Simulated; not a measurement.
# WS2F: the cost of one run

Computed with an electronic-structure code (DFT PBE+D3(BJ), scalar-relativistic, plane waves, PAW, unless a step's input says otherwise).

7 further runs of the same task are left out: 7 set aside as unsound or not needed.

**1. The structure to begin with**

Symmetry: R3m, No. 160, trigonal system. The conventional cell has a = 3.157 Å, b = 3.157 Å, c = 18.119 Å, α = 90.00°, β = 90.00°, γ = 120.00°. Around W (site symmetry 3m) lie 6 S at 2.41 Å. Around S (site symmetry 3m) lie 3 W at 2.41 Å.

Coordinates:

```cif
data_structure
_symmetry_space_group_name_H-M 'R3m:H'
_symmetry_Int_Tables_number 160
_cell_length_a 3.1572
_cell_length_b 3.1572
_cell_length_c 18.1187
_cell_angle_alpha 90.000
_cell_angle_beta 90.000
_cell_angle_gamma 120.000
_cell_volume 156.41
loop_
_atom_site_label
_atom_site_type_symbol
_atom_site_symmetry_multiplicity
_atom_site_Wyckoff_symbol
_atom_site_fract_x
_atom_site_fract_y
_atom_site_fract_z
_atom_site_occupancy
W1 W 3 a 0.00000 0.00000 0.00066 1
S1 S 3 a 0.00000 0.00000 0.24722 1
S2 S 3 a 0.33333 0.66667 0.08749 1
```

This cell was relaxed beforehand with the same method: volume 17.38 Å³/atom, gap on the mesh 0.92 eV.

**2. The grid**

Atoms count from 1 in the order of the input.

F is moved over the surface cell; relaxed at each place: the height of the adsorbate's atoms; substrate rigid; the origin of the map has the adsorbate above S3.

First coordinate, position of F4 along the first surface vector, from above S3: 6 values from 0.000 to 0.833, periodic. Second coordinate, position of F4 along the second surface vector, from above S3: 6 values from 0.000 to 0.833, periodic.

Relaxed at each point: the height of the adsorbate's atoms; substrate rigid. Points are written as (first, second).

The two vectors of the plane (Å): (3.159, 0.000, 0.000); (-1.580, 2.736, 0.000).

**3. The run at (0/6, 0/6) of the map's two axes**

Contents of input.yaml:

```yaml
crystal:
  lattice:
    - [3.1595457183, 0.0, 0.0]
    - [-1.5797728592, 2.7362468565, 0.0]
    - [0.0, 0.0, 18.6521286713]
  atoms:
    - { symbol: S, position: [0.3333333333, 0.6666666667, 0.2144527346] }
    - { symbol: W, position: [0.6666666667, 0.3333333333, 0.2989505573] }
    - { symbol: S, position: [0.3333333333, 0.6666666667, 0.383448388] }
    - { symbol: F, position: [0.3333333333, 0.6666666667, 0.4703017455], spin: 1.0 }
basis:
  ecutwfc: 420
kpoints:
  mp_grid: { grid: [9, 9, 1] }
hamiltonian:
  xc: pbe
  pseudopotentials: { kind: paw, paw: { folder: soft_1 } }
  dispersion: d3bj
scf:
  occupations: { method: gaussian, width: 0.05 }
output:
  forces: true
  eigenvalues: true
  populations: true
magnetization:
  spin_polarized: true
relax:
  adjacent_minimum: "off"
  f_tol: 0.025
  max_steps: 16
  constraints: [{ sites: [0, 1, 2] }, { sites: [3], fix: xy }]
efield:
  axis: 3
  dipole_correction: true
  ramp_width: 0.04
```

Run with:

```
$ dft run input.yaml --threads 1 --pin off --max-ram 3072MiB --backend cpu --events-out ev --progress --plain --runs-dir out
```

**Question.** How long does this run take on 1 thread of Arm Neoverse V2, shared host, and how much memory does it need?

About 37 s, with a peak of 0.4 GiB.
